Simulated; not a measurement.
# Tl2Sn: one candidate structure

Aim: relax Tl2Sn from this start, Cu2Sb type (P4/nmm, No. 129), and see where it ends.

Computed with an electronic-structure code (DFT PBE, scalar-relativistic, plane waves, PAW, unless a step's input says otherwise).

## (1) Starting point

The structure is tetragonal, space group P4/nmm (No. 129). Conventional cell: a = 4.668 Å, b = 4.668 Å, c = 7.123 Å, α = 90.00°, β = 90.00°, γ = 90.00°. Tl (site symmetry -4m2) is surrounded by 8 Tl at 3.02 to 3.30 Å and 4 Sn at 3.16 Å. Tl (site symmetry 4mm) has 4 Tl at 3.02 Å and 5 Sn at 3.06 to 3.31 Å as nearest neighbours. Sn (site symmetry 4mm) is surrounded by 9 Tl at 3.06 to 3.31 Å.

As a file:

```cif
data_structure
_symmetry_space_group_name_H-M 'P 1'
_symmetry_Int_Tables_number 1
_cell_length_a 4.6683
_cell_length_b 4.6683
_cell_length_c 7.1228
_cell_angle_alpha 90.000
_cell_angle_beta 90.000
_cell_angle_gamma 90.000
_cell_volume 155.23
loop_
_atom_site_label
_atom_site_type_symbol
_atom_site_fract_x
_atom_site_fract_y
_atom_site_fract_z
_atom_site_occupancy
Tl1 Tl 0.00000 0.00000 0.00000 1
Tl2 Tl 0.50000 0.50000 0.00000 1
Tl3 Tl 0.00000 0.50000 0.27000 1
Tl4 Tl 0.50000 0.00000 0.73000 1
Sn1 Sn 0.00000 0.50000 0.70000 1
Sn2 Sn 0.50000 0.00000 0.30000 1
```

## (2) Probe: one point at the start

input.yaml reads:

```yaml
crystal:
  lattice:
    - [4.6682600138, 0.0, 0.0]
    - [0.0, 4.6682600138, 0.0]
    - [0.0, 0.0, 7.1228386133]
  atoms:
    - { symbol: Tl, position: [0.0, 0.0, 0.0] }
    - { symbol: Tl, position: [0.5, 0.5, 0.0] }
    - { symbol: Tl, position: [0.0, 0.5, 0.27] }
    - { symbol: Tl, position: [0.5, 0.0, 0.73] }
    - { symbol: Sn, position: [0.0, 0.5, 0.7] }
    - { symbol: Sn, position: [0.5, 0.0, 0.3] }
basis:
  ecutwfc: 420
kpoints:
  mp_grid: { grid: [4, 4, 4] }
hamiltonian:
  xc: pbe
scf:
  occupations: { method: gaussian, width: 0.1 }
  lower_state_search: "off"
output:
  forces: true
  stress: true
  eigenvalues: true
```

On the command line:

```sh
$ dft run input.yaml --threads 1 --pin off --max-ram 2560MiB --backend cpu --events-out ev --progress --plain --runs-dir out
```

Standard output, shortened:

```text
[...]
SCF converged after 8 iterations
Free energy (F): -57822.554010 eV
[...]
E sigma→0 (E₀):  -57822.537866 eV
Entropy (-TS):   -0.032287 eV (-5.381 meV/atom)
Fermi energy:    11.838951 eV
[...]
--- Forces (eV/Å), atoms counted from 1 ---
  atom   1  Tl    -0.00000000     0.00000000    -0.00000000
  atom   2  Tl    -0.00000000     0.00000000     0.00000000
  atom   3  Tl     0.00000000     0.00000000     1.66106757
  atom   4  Tl     0.00000000     0.00000000    -1.66106757
  atom   5  Sn     0.00000000     0.00000000    -0.57963433
  atom   6  Sn     0.00000000     0.00000000     0.57963433
[...]
--- Stress (GPa, compression-positive) ---
       12.105673       0.000000       0.000000
        0.000000      12.105673       0.000000
        0.000000       0.000000      13.253973
  P = ⅓ Tr σ = 12.4884 GPa (124.884 kbar)
--- Band table (eV; the first three rows and the last of 18) ---
[...]
```

It took 8.8 s on 1 thread of Arm Neoverse V1, shared host; peak memory 0.42 GiB.

From the probe: pressure 12.5 GPa, largest force 1.66 eV/Å, gap on this mesh none (metal). With stress or forces this large, a rough relaxation on a coarse mesh goes ahead of the careful one.

## (3) Coarse relaxation

input.yaml, as its differences from that of step 2:

```diff
@@ -25 +25,6 @@
   eigenvalues: true
+relax:
+  adjacent_minimum: "off"
+  f_tol: 0.04
+  max_steps: 70
+  cell: { stress_tol: 0.4 }
```

On the command line:

```sh
$ dft run input.yaml --threads 1 --pin off --max-ram 2560MiB --backend cpu --events-out ev --progress --plain --runs-dir out
```

Standard output:

```text
Warning: RAYON_NUM_THREADS=1 ignored (pool sized by the plan → 1); use --threads N
Engine: dft, aarch64-unknown-linux-gnu
Pseudopotentials: kind: paw
Pseudopotential: Tl, paw, valence charge 13, recommended cutoff 420 eV (normal), Tl.paw
Pseudopotential: Sn, paw, valence charge 14, recommended cutoff 420 eV (normal), Sn.paw
Functional definition: PBE
  parameter kappa = 0.804
  parameter beta = 0.06672455060314922
  exchange = pbe_x(kappa = kappa, mu = beta*pi^2/3)
  correlation = pbe_c(beta = beta)
Crystal: 6 atoms, lattice volume = 155.226 Å³
Basis set: ecut = 420 eV, 3031 PW (Γ), exchange–correlation on 64×64×96 points (8 copies of the dense FFT grid, shifted against one another)
Bands: 48, of which v1, the nominal top of the filled ones, is band 40 counted from 1 (39 counted from 0)
Symmetry: 16 space group operations
Space group: P4/nmm (ITA 129), of the structure as read, at distance tolerance 5.4e-5 Å
k-points: 18 of 64
Non-local potential: Tl, projectors of the file, l = 0: 2, l = 1: 2, l = 2: 2, l = 3: 1
Non-local potential: Sn, projectors of the file, l = 0: 2, l = 1: 2, l = 2: 2, l = 3: 2
PAW form: soft (Blöchl's): semilocal exchange-correlation on the pseudo side does not see the compensation charge
PAW one-centre angular grid: Tl, 590 points (default); XC on 64 Gauss nodes
PAW one-centre angular grid: Sn, 590 points (default); XC on 64 Gauss nodes
Initial density: superposition of atomic densities (neutral atoms: chi_scale 0, normalization atom), corrected by the library's trained network
Initial wavefunctions: pseudopotential atomic-orbital guess
Functional: x = pbe(κ = 0.804, μ = 0.2195149727645171), c = pbe(β = 0.06672455060314922)
SCF iter   1: F=—  HF=-57822.556415 eV  |F-HF|=—  |Δ(HF+E_count)|=         —  Δρ=1.91e-3  dr2=7.26e-3  ethr=1.77e-3  ⟨swp⟩=6.7  Hψ=3609  notcnv=0  defer=5
preconditioner: auto → Kerker (q_TF=auto, 2.443 Å⁻¹)  [metal: Δε(μ)=0.029 eV  Ē_g=15.205 eV  σ=0.100 eV  W_gap=0.16  n_scr=36 (ndim 8)  ℏωp=26.7 eV  f_vac=0.004  D(μ)=6.49/eV (n_scr^D=50)]
SCF iter   2: F=—  HF=-57822.554308 eV  |F-HF|=—  |Δ(HF+E_count)|=   2.11e-3  Δρ=1.20e-3  dr2=2.79e-3  ethr=9.07e-6  ⟨swp⟩=2.0  Hψ=1720  notcnv=0  defer=6
SCF iter   3: F=—  HF=-57822.554113 eV  |F-HF|=—  |Δ(HF+E_count)|=   1.95e-4  Δρ=4.74e-4  dr2=4.97e-4  ethr=3.49e-6  ⟨swp⟩=2.1  Hψ=1549  notcnv=0  defer=6
SCF iter   4: F=—  HF=-57822.553987 eV  |F-HF|=—  |Δ(HF+E_count)|=   1.25e-4  Δρ=2.00e-4  dr2=1.17e-4  ethr=6.22e-7  ⟨swp⟩=2.0  Hψ=1551  notcnv=0  defer=6
SCF iter   5: F=—  HF=-57822.553988 eV  |F-HF|=—  |Δ(HF+E_count)|=   9.30e-7  Δρ=7.60e-5  dr2=1.61e-5  ethr=1.47e-7  ⟨swp⟩=2.0  Hψ=1553  notcnv=0  defer=6
SCF iter   6: F=—  HF=-57822.554010 eV  |F-HF|=—  |Δ(HF+E_count)|=   2.17e-5  Δρ=3.24e-5  dr2=2.71e-6  ethr=2.01e-8  ⟨swp⟩=2.0  Hψ=1551  notcnv=0  defer=6
SCF iter   7: F=—  HF=-57822.554010 eV  |F-HF|=—  |Δ(HF+E_count)|=   3.61e-7  Δρ=5.90e-6  dr2=1.37e-7  ethr=3.39e-9  ⟨swp⟩=2.0  Hψ=1551  notcnv=0  defer=6
SCF iter   8: F=-57822.554010 eV  HF=-57822.554010 eV  |F-HF|=1.35e-9  |Δ(HF+E_count)|=  1.82e-10  Δρ=2.51e-6  dr2=1.37e-8  ethr=1.25e-10  ⟨swp⟩=8.9  Hψ=3160  notcnv=0
SCF 1 converged in 8 iterations: F = -57822.554010 eV  dr2 = 1.37e-8
relax step   1: F+E_penalty+E_count = -57822.55400977 eV  Δ(F+E_penalty+E_count) = +0.000e0 eV  max|allowed force component| = 1.661e0 eV/Å  Δτ_max = 0.0000 Å  P = +12.488 GPa  Ω = 155.226 Å³  (8 SCF iters, dr2 threshold 1.00e-7 eV, accepted)
Crystal: 6 atoms, lattice volume = 176.580 Å³
Basis set: ecut = 420 eV, 3461 PW (Γ), exchange–correlation on 64×64×96 points (8 copies of the dense FFT grid, shifted against one another)
Initial density: handed on by an earlier stage of this run
Initial wavefunctions: those handed on with the density
iter 1 solved again at ethr=2.32e-4 eV; its pass at ethr=3.10e-3 eV (dr2=1.85e-1 eV) is discarded
SCF iter   1: F=—  HF=-57823.908538 eV  |F-HF|=—  |Δ(HF+E_count)|=         —  Δρ=6.13e-3  dr2=1.86e-1  ethr=2.32e-4  ⟨swp⟩=1.2  Hψ=4783  notcnv=0
preconditioner: auto → LDOS  [metal: Δε(μ)=0.063 eV  Ē_g=14.768 eV  σ=0.100 eV  W_gap=0.34  n_scr=36 (ndim 8)  ℏωp=25.0 eV  f_vac=0.011  D(μ)=7.04/eV (n_scr^D=50)  β→1.0]
SCF iter   2: F=—  HF=-57823.888063 eV  |F-HF|=—  |Δ(HF+E_count)|=   2.05e-2  Δρ=4.29e-3  dr2=4.22e-2  ethr=2.32e-4  ⟨swp⟩=2.1  Hψ=1729  notcnv=0
preconditioner: auto → Kerker (q_TF=auto, 2.391 Å⁻¹)  [metal: Δε(μ)=0.029 eV  Ē_g=14.673 eV  σ=0.100 eV  W_gap=0.16  n_scr=36 (ndim 8)  ℏωp=25.0 eV  f_vac=0.009  D(μ)=7.46/eV (n_scr^D=58)  β→0.5]
SCF iter   3: F=—  HF=-57823.877042 eV  |F-HF|=—  |Δ(HF+E_count)|=   1.10e-2  Δρ=1.48e-3  dr2=1.44e-2  ethr=5.27e-5  ⟨swp⟩=2.0  Hψ=1535  notcnv=0
SCF iter   4: F=—  HF=-57823.875109 eV  |F-HF|=—  |Δ(HF+E_count)|=   1.93e-3  Δρ=4.67e-4  dr2=1.92e-3  ethr=1.80e-5  ⟨swp⟩=1.9  Hψ=917  notcnv=0
SCF iter   5: F=—  HF=-57823.874850 eV  |F-HF|=—  |Δ(HF+E_count)|=   2.59e-4  Δρ=1.46e-4  dr2=1.45e-4  ethr=2.40e-6  ⟨swp⟩=2.0  Hψ=952  notcnv=0
SCF iter   6: F=—  HF=-57823.874929 eV  |F-HF|=—  |Δ(HF+E_count)|=   7.86e-5  Δρ=5.64e-5  dr2=1.23e-5  ethr=1.81e-7  ⟨swp⟩=2.1  Hψ=1045  notcnv=0
SCF iter   7: F=—  HF=-57823.874932 eV  |F-HF|=—  |Δ(HF+E_count)|=   3.85e-6  Δρ=2.28e-5  dr2=1.90e-6  ethr=1.54e-8  ⟨swp⟩=2.0  Hψ=1583  notcnv=0
SCF iter   8: F=-57823.874933 eV  HF=-57823.874933 eV  |F-HF|=4.41e-8  |Δ(HF+E_count)|=   6.06e-7  Δρ=6.91e-6  dr2=1.30e-7  ethr=7.50e-10  ⟨swp⟩=7.4  Hψ=3608  notcnv=0
SCF 2 converged in 8 iterations: F = -57823.874933 eV  dr2 = 1.30e-7
relax step   2: F+E_penalty+E_count = -57823.87493300 eV  Δ(F+E_penalty+E_count) = -1.321e0 eV  max|allowed force component| = 5.056e-1 eV/Å  Δτ_max = 0.1678 Å  P = +3.262 GPa  Ω = 176.580 Å³  energy of the carried Pulay correction = -6.157e-3 eV  (8 SCF iters, dr2 threshold 6.00e-7 eV, accepted)
Crystal: 6 atoms, lattice volume = 185.634 Å³
Basis set: ecut = 420 eV, 3655 PW (Γ), exchange–correlation on 64×64×96 points (8 copies of the dense FFT grid, shifted against one another)
iter 1 solved again at ethr=1.61e-4 eV; its pass at ethr=3.10e-3 eV (dr2=1.29e-1 eV) is discarded
SCF iter   1: F=—  HF=-57824.212274 eV  |F-HF|=—  |Δ(HF+E_count)|=         —  Δρ=4.09e-3  dr2=1.28e-1  ethr=1.61e-4  ⟨swp⟩=1.2  Hψ=4648  notcnv=0
preconditioner: auto → Kerker (q_TF=auto, 2.371 Å⁻¹)  [metal: Δε(μ)=0.079 eV  Ē_g=14.587 eV  σ=0.100 eV  W_gap=0.39  n_scr=36 (ndim 8)  ℏωp=24.4 eV  f_vac=0.008  D(μ)=4.85/eV (n_scr^D=36)]
SCF iter   2: F=—  HF=-57824.199315 eV  |F-HF|=—  |Δ(HF+E_count)|=   1.30e-2  Δρ=2.41e-3  dr2=6.07e-2  ethr=1.60e-4  ⟨swp⟩=1.0  Hψ=864  notcnv=0
SCF iter   3: F=—  HF=-57824.189394 eV  |F-HF|=—  |Δ(HF+E_count)|=   9.92e-3  Δρ=5.33e-4  dr2=3.75e-3  ethr=7.59e-5  ⟨swp⟩=2.0  Hψ=944  notcnv=0
SCF iter   4: F=—  HF=-57824.188934 eV  |F-HF|=—  |Δ(HF+E_count)|=   4.61e-4  Δρ=2.59e-4  dr2=3.97e-4  ethr=4.68e-6  ⟨swp⟩=2.0  Hψ=944  notcnv=0
SCF iter   5: F=—  HF=-57824.188875 eV  |F-HF|=—  |Δ(HF+E_count)|=   5.81e-5  Δρ=1.05e-4  dr2=6.11e-5  ethr=4.96e-7  ⟨swp⟩=2.3  Hψ=1550  notcnv=0
SCF iter   6: F=—  HF=-57824.188883 eV  |F-HF|=—  |Δ(HF+E_count)|=   7.10e-6  Δρ=3.62e-5  dr2=4.86e-6  ethr=7.64e-8  ⟨swp⟩=2.4  Hψ=1231  notcnv=0
SCF iter   7: F=-57824.188886 eV  HF=-57824.188886 eV  |F-HF|=2.28e-7  |Δ(HF+E_count)|=   3.34e-6  Δρ=1.06e-5  dr2=3.37e-7  ethr=7.50e-10  ⟨swp⟩=5.4  Hψ=4112  notcnv=0
SCF 3 converged in 7 iterations: F = -57824.188886 eV  dr2 = 3.37e-7
relax step   3: F+E_penalty+E_count = -57824.18888610 eV  Δ(F+E_penalty+E_count) = -3.140e-1 eV  max|allowed force component| = 3.162e-1 eV/Å  Δτ_max = 0.1320 Å  P = +0.930 GPa  Ω = 185.634 Å³  energy of the carried Pulay correction = -8.445e-3 eV  (7 SCF iters, dr2 threshold 6.00e-7 eV, accepted)
[... 12 lines left out ...]
relax step   4: F+E_penalty+E_count = -57824.37067245 eV  Δ(F+E_penalty+E_count) = -1.818e-1 eV  max|allowed force component| = 1.752e-1 eV/Å  Δτ_max = 0.1708 Å  P = -0.161 GPa  Ω = 190.562 Å³  energy of the carried Pulay correction = -9.622e-3 eV  (7 SCF iters, dr2 threshold 6.00e-7 eV, accepted)
[... 12 lines left out ...]
relax step   5: F+E_penalty+E_count = -57824.41932894 eV  Δ(F+E_penalty+E_count) = -4.866e-2 eV  max|allowed force component| = 9.277e-2 eV/Å  Δτ_max = 0.1525 Å  P = -0.502 GPa  Ω = 190.933 Å³  energy of the carried Pulay correction = -9.709e-3 eV  (7 SCF iters, dr2 threshold 6.00e-7 eV, accepted)
[... 11 lines left out ...]
relax step   6: F+E_penalty+E_count = -57824.42875144 eV  Δ(F+E_penalty+E_count) = -9.423e-3 eV  max|allowed force component| = 3.284e-2 eV/Å  Δτ_max = 0.0366 Å  P = -0.187 GPa  Ω = 189.273 Å³  energy of the carried Pulay correction = -9.319e-3 eV  (6 SCF iters, dr2 threshold 6.00e-7 eV, accepted)
[... 11 lines left out ...]
relax step   7: F+E_penalty+E_count = -57824.45605895 eV  Δ(F+E_penalty+E_count) = -2.731e-2 eV  max|allowed force component| = 3.656e-2 eV/Å  Δτ_max = 0.0000 Å  P = +0.064 GPa  Ω = 189.273 Å³  stress off target by 5.69e-1 GPa  SCF on the basis re-selected at this cell (its energy is not comparable with the rows above)  (6 SCF iters)
[... 11 lines left out ...]
relax step   8: F+E_penalty+E_count = -57824.46201024 eV  Δ(F+E_penalty+E_count) = -5.951e-3 eV  max|allowed force component| = 1.997e-2 eV/Å  Δτ_max = 0.0058 Å  P = -0.010 GPa  Ω = 189.158 Å³  energy of the carried Pulay correction = +1.581e-5 eV  (5 SCF iters, dr2 threshold 6.00e-7 eV, accepted)
iter 1 solved again at ethr=1.39e-7 eV; its pass at ethr=3.10e-3 eV (dr2=1.11e-4 eV) is discarded
SCF iter   1: F=—  HF=-57824.461991 eV  |F-HF|=—  |Δ(HF+E_count)|=         —  Δρ=1.74e-5  dr2=2.69e-7  ethr=1.39e-7  ⟨swp⟩=3.2  Hψ=5716  notcnv=0
preconditioner: auto → Kerker (q_TF=auto, 2.364 Å⁻¹)  [metal: Δε(μ)=0.058 eV  Ē_g=14.540 eV  σ=0.100 eV  W_gap=0.32  n_scr=38 (ndim 8)  ℏωp=24.1 eV  f_vac=0.002  D(μ)=2.88/eV (n_scr^D=16)]
SCF iter   2: F=—  HF=-57824.462017 eV  |F-HF|=—  |Δ(HF+E_count)|=   2.57e-5  Δρ=9.55e-6  dr2=1.57e-7  ethr=3.36e-10  ⟨swp⟩=2.3  Hψ=1594  notcnv=0
SCF iter   3: F=—  HF=-57824.462017 eV  |F-HF|=—  |Δ(HF+E_count)|=   2.85e-7  Δρ=2.86e-6  dr2=4.37e-8  ethr=1.96e-10  ⟨swp⟩=2.0  Hψ=1587  notcnv=0
SCF iter   4: F=—  HF=-57824.462017 eV  |F-HF|=—  |Δ(HF+E_count)|=   1.12e-8  Δρ=1.97e-6  dr2=1.34e-8  ethr=5.46e-11  ⟨swp⟩=2.4  Hψ=1590  notcnv=0
SCF iter   5: F=-57824.462017 eV  HF=-57824.462017 eV  |F-HF|=4.58e-10  |Δ(HF+E_count)|=   8.51e-9  Δρ=5.86e-7  dr2=6.52e-10  ethr=4.80e-12  ⟨swp⟩=3.7  Hψ=3287  notcnv=0
SCF 9 converged in 5 iterations: F = -57824.462017 eV  dr2 = 6.52e-10
relax step   9: F+E_penalty+E_count = -57824.46201718 eV  Δ(F+E_penalty+E_count) = -6.942e-6 eV  max|allowed force component| = 1.989e-2 eV/Å  Δτ_max = 0.0000 Å  P = -0.010 GPa  Ω = 189.158 Å³  stress off target by 9.61e-2 GPa  SCF on the basis re-selected at this cell (its energy is not comparable with the rows above)  (5 SCF iters)
basis re-selected at this cell: Δ(F+E_penalty+E_count) = -6.942e-6 eV, ΔP = -0.000 GPa vs the last step (what re-selecting the basis moved, of the pressure what is left beyond the Pulay correction that the steps carried, after the strain that the cell walked since its last selection, with what the two solves' SCF thresholds leave and, on support functions, any second-order correction that the steps lacked; it is no measure of the basis error at this ecutwfc). This SCF's stress stands 9.61e-2 GPa from its target on what of the cell is left free (relax.cell.stress_tol is 4.00e-1 GPa) and its largest allowed force component is 1.99e-2 eV/Å (relax.f_tol is 4.00e-2 eV/Å): within both
SCF converged after 5 iterations
Free energy (F): -57824.462017 eV
Harris-Foulkes:  -57824.462017 eV  (|F-HF|=4.58e-10)
Internal energy: -57824.447607 eV  (E = F + TS)
E sigma→0 (E₀):  -57824.454812 eV
Entropy (-TS):   -0.014410 eV (-2.402 meV/atom)
Fermi energy:    8.960402 eV
--- Per-component energies (eV) ---
  E_band       = -251.609838
  E_kinetic    = 1704.002734
  E_local      = -5785.539873  (includes V_loc(G=0)·N_el)
  E_nonlocal   = 1203.053966
  E_hartree    = 2591.429913
  E_xc         = -1686.637207
  E_vxc        = -758.456063  (∫ρ·V_xc dr)
  E_paw        = -48926.703347  (= ΣΔE_a)
  E_vpaw       = -1797.529832  (= ΣTr[D̂ρ^β])
  E_aug_tail   = 0.000132  (compensation charges beyond the density's cutoff)
  E_ewald      = -6924.053926
  E_smearing   = -0.014410  (= −TS)
  E_closure    = 0.000000  (closes the sum)
  Σ components = -57824.462017   (vs F -57824.462017, Δ=0.00e0)
--- Forces (eV/Å), atoms counted from 1 ---
  atom   1  Tl     0.00000000     0.00000000    -0.00000000
  atom   2  Tl    -0.00000000     0.00000000     0.00000000
  atom   3  Tl    -0.00000000     0.00000000     0.01989407
  atom   4  Tl     0.00000000     0.00000000    -0.01989407
  atom   5  Sn     0.00000000     0.00000000    -0.00657331
  atom   6  Sn    -0.00000000     0.00000000     0.00657331
  max |Σ_I F_I| component: 6.07e-18 eV/Å
--- Stress (GPa, compression-positive) ---
       -0.062997       0.000000      -0.000000
        0.000000      -0.062997       0.000000
       -0.000000       0.000000       0.096076
  P = ⅓ Tr σ = -0.0100 GPa (-0.100 kbar)
--- Band table (eV; the first three rows and the last of 18) ---
  k-point 0: bands = ["-12.5059", "-12.5052", "-12.5052", "-12.5042", "-12.4976", "-12.4973", "-12.4949", "-12.4949", "-12.4936", "-12.4936", "-2.8937", "-2.7748", "-2.6427", "-2.5909", "-2.5909", "-2.4662", "-2.4101", "-2.4017", "-2.4017", "-2.3655", "-2.3625", "-2.3277", "-2.3152", "-2.2711", "-2.2711", "-2.2636", "-2.2636", "-2.2149", "-2.1914", "-1.9607", "-0.8866", "1.1849", "1.7952", "4.6453", "5.7314", "5.9066", "7.2934", "7.2934", "8.6643", "9.2216", "9.2216", "9.5374", "10.3269", "10.3269", "10.8575", "11.5813", "13.4932", "13.7832"]
  k-point 1: bands = ["-12.5058", "-12.5053", "-12.5050", "-12.5043", "-12.4976", "-12.4972", "-12.4950", "-12.4950", "-12.4936", "-12.4936", "-2.8937", "-2.7687", "-2.6470", "-2.5920", "-2.5920", "-2.4740", "-2.4002", "-2.3858", "-2.3858", "-2.3663", "-2.3545", "-2.3429", "-2.3145", "-2.2924", "-2.2924", "-2.2577", "-2.2577", "-2.2095", "-2.1915", "-1.9607", "-0.7628", "0.4804", "2.7247", "4.6479", "5.5592", "5.7317", "7.4422", "7.4422", "7.7016", "8.6990", "8.6990", "10.1606", "10.8998", "10.8998", "11.4819", "12.0524", "13.3111", "13.7590"]
  k-point 2: bands = ["-12.5058", "-12.5054", "-12.5048", "-12.5046", "-12.4976", "-12.4972", "-12.4950", "-12.4950", "-12.4935", "-12.4935", "-2.8937", "-2.7618", "-2.6522", "-2.5930", "-2.5930", "-2.4809", "-2.3774", "-2.3704", "-2.3670", "-2.3609", "-2.3609", "-2.3473", "-2.3185", "-2.3185", "-2.3138", "-2.2562", "-2.2562", "-2.2047", "-2.1916", "-1.9607", "-0.5345", "-0.0211", "3.6190", "4.6818", "4.8428", "5.7320", "7.2580", "7.7215", "7.7215", "8.1942", "8.1942", "10.5495", "11.3871", "11.3871", "11.3991", "12.6778", "13.5529", "13.5529"]
  k-point 17: bands = ["-12.5082", "-12.5082", "-12.4978", "-12.4978", "-12.4958", "-12.4958", "-12.4949", "-12.4949", "-12.4948", "-12.4948", "-2.7160", "-2.7160", "-2.7031", "-2.7031", "-2.4305", "-2.4305", "-2.4125", "-2.4125", "-2.3897", "-2.3897", "-2.3604", "-2.3604", "-2.3506", "-2.3506", "-2.3212", "-2.3212", "-2.2454", "-2.2454", "-2.1550", "-2.1550", "2.2498", "2.2498", "3.0630", "3.0630", "3.3332", "3.3332", "5.7964", "5.7964", "7.7453", "7.7453", "8.6373", "8.6373", "9.3406", "9.3406", "11.0351", "11.0351", "15.9136", "15.9136"]
--- Relaxed structure (7 steps of the walk, 7 accepted, 2 SCFs on fresh bases) ---
  F+E_penalty+E_count = -57824.46201718 eV   max|allowed force component| = 1.989e-2 eV/Å   (the final SCF, on the basis selected at the relaxed cell)
  cell:  # Å, volume = 189.1578 Å³
    - [4.725708392023697, -8.573700985202466e-34, 0.0]
    - [-8.573700985202466e-34, 4.725708392023697, 0.0]
    - [0.0, 0.0, 8.47013447063866]
  atoms:
    - { symbol: Tl, position: [-1.0482166522725018e-34, -4.195418239901727e-35, -1.2177192058919277e-19] }
    - { symbol: Tl, position: [0.49999999999999994, 0.49999999999999994, -1.2177192058919277e-19] }
    - { symbol: Tl, position: [1.7558913134492675e-34, 0.49999999999999994, 0.3515175473087909] }
    - { symbol: Tl, position: [0.49999999999999994, 4.700372547905264e-35, 0.6484824526912091] }
    - { symbol: Sn, position: [5.741169326370026e-37, 0.49999999999999994, 0.7235004905710267] }
    - { symbol: Sn, position: [0.49999999999999994, -3.276831147682521e-36, 0.27649950942897333] }
```

It took 90 s on 1 thread of Arm Neoverse V1, shared host; peak memory 0.47 GiB.

The steps of the relaxation:

| step | E - E(step 1) (eV/cell) | largest force component (eV/Å) | pressure (GPa) | volume (Å³) |
| --- | --- | --- | --- | --- |
| 1 | 0.0000 | 1.6611 | 12.49 | 155.23 |
| 2 | -1.3209 | 0.5056 | 3.26 | 176.58 |
| 3 | -1.6349 | 0.3162 | 0.93 | 185.63 |
| 4 | -1.8167 | 0.1752 | -0.16 | 190.56 |
| 5 | -1.8653 | 0.0928 | -0.50 | 190.93 |
| 6 | -1.8747 | 0.0328 | -0.19 | 189.27 |
| 7 | -1.9020 | 0.0366 | 0.06 | 189.27 |
| 8 | -1.9080 | 0.0200 | -0.01 | 189.16 |
| 9 | -1.9080 | 0.0199 | -0.01 | 189.16 |

Step 1 is the start. Steps 7, 9 each repeat the geometry before them on a plane-wave basis chosen anew, so the energy can jump there without any move.

|  | before | after | change |
| --- | --- | --- | --- |
| a (Å) | 4.668 | 4.726 | +1.2 % |
| b (Å) | 4.668 | 4.726 | +1.2 % |
| c (Å) | 7.123 | 8.470 | +18.9 % |
| volume (Å³/atom) | 25.87 | 31.53 | +21.9 % |
| shortest distance (Å) | 3.024 | 3.151 | +4.2 % |
| space group (0.01 Å) | P4/nmm | P4/nmm | same |

The run keeps the 16 symmetry operations of the start, so it could not have lowered the symmetry.

(Part 1 of 3 ends here.)
